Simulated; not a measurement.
# Th2N3 (La2O3 type): a single-point run

Wanted: a converged single-point run for Th2N3 (La2O3 type), and a check of what comes out. The structure is shown as the input types it.

Method: DFT PBE, scalar-relativistic, plane waves, PAW.

### Step 1. The starting structure

It takes space group P-3m1 (No. 164, trigonal). The conventional cell has a = 3.904 Å, b = 3.904 Å, c = 6.127 Å, α = 90.00°, β = 90.00°, γ = 120.00°. Th (site symmetry 3m) is surrounded by 7 N at 2.35 to 2.72 Å. N (site symmetry -3m) has 6 Th at 2.72 Å as nearest neighbours. N (site symmetry 3m) is surrounded by 4 Th at 2.35 to 2.41 Å.

Structure file:

```xyz
5
Lattice="3.9037 0.0000 0.0000 -1.9519 3.3807 0.0000 0.0000 0.0000 6.1270" Properties=species:S:1:pos:R:3 pbc="T T T"
Th    0.0000    2.2538    1.5230
Th    1.9519    1.1269    4.6040
N     0.0000    0.0000    0.0000
N     0.0000    2.2538    3.9329
N     1.9519    1.1269    2.1941
```

### Step 2. Running it

The input, input.yaml:

```yaml
crystal:
  lattice:
    - [3.903718839299, 0.0, 0.0]
    - [-1.95185941965, 3.380719684065, 0.0]
    - [0.0, 0.0, 6.127011981521]
  atoms:
    - { symbol: Th, position: [0.3333333333333, 0.6666666666667, 0.2485745887027] }
    - { symbol: Th, position: [0.6666666666667, 0.3333333333333, 0.7514254112973] }
    - { symbol: "N", position: [9.962254256889e-36, 2.320559120683e-35, 0.0] }
    - { symbol: "N", position: [0.3333333333333, 0.6666666666667, 0.6418970287107] }
    - { symbol: "N", position: [0.6666666666667, 0.3333333333333, 0.3581029712893] }
basis:
  ecutwfc: "30 meV"
  ecutrho_ratio: 4
kpoints:
  mp_grid: { grid: [8, 8, 4] }
hamiltonian:
  xc: pbe
scf:
  occupations: { method: gaussian, width: 0.05 }
  max_iter: 80
output:
  forces: true
  stress: true
```

Run with:

```bash
$ dft run input.yaml --threads 8 --pin off --max-ram 12288MiB --backend cpu --events-out ev --progress --plain --runs-dir out
```

Log:

```text
Error: inconsistent input (basis.ecutwfc, kpoints): the smallest per-k basis holds n_pw = 0 plane waves (k-point 1, counted from 0 among those solved) but the deck needs at least 21 band(s) per channel, and no run solves more bands than the smallest per-k basis has plane waves; raise basis.ecutwfc until the smallest per-k basis, which caps the automatic band count, holds at least 21 plane waves
```

Wall time 0.06 s (8 threads of Arm Neoverse V1, shared host); peak memory 0.078 GiB.

### Step 3. Diagnosis

The program refused the input before any cycle. Its message: «inconsistent input (basis.ecutwfc, kpoints): the smallest per-k basis holds n_pw = 0 plane waves (k-point 1, counted from 0 among those solved) but the deck needs at least 21 band(s) per channel ...»

A slip in the unit of the value. At this value the smallest basis holds 0 plane waves, fewer than the 21 bands to be solved.


### Step 4. Summary of results

| quantity | value |
| --- | --- |
| ending | refused |
| cause | wrong unit |

No usable result came of this input.
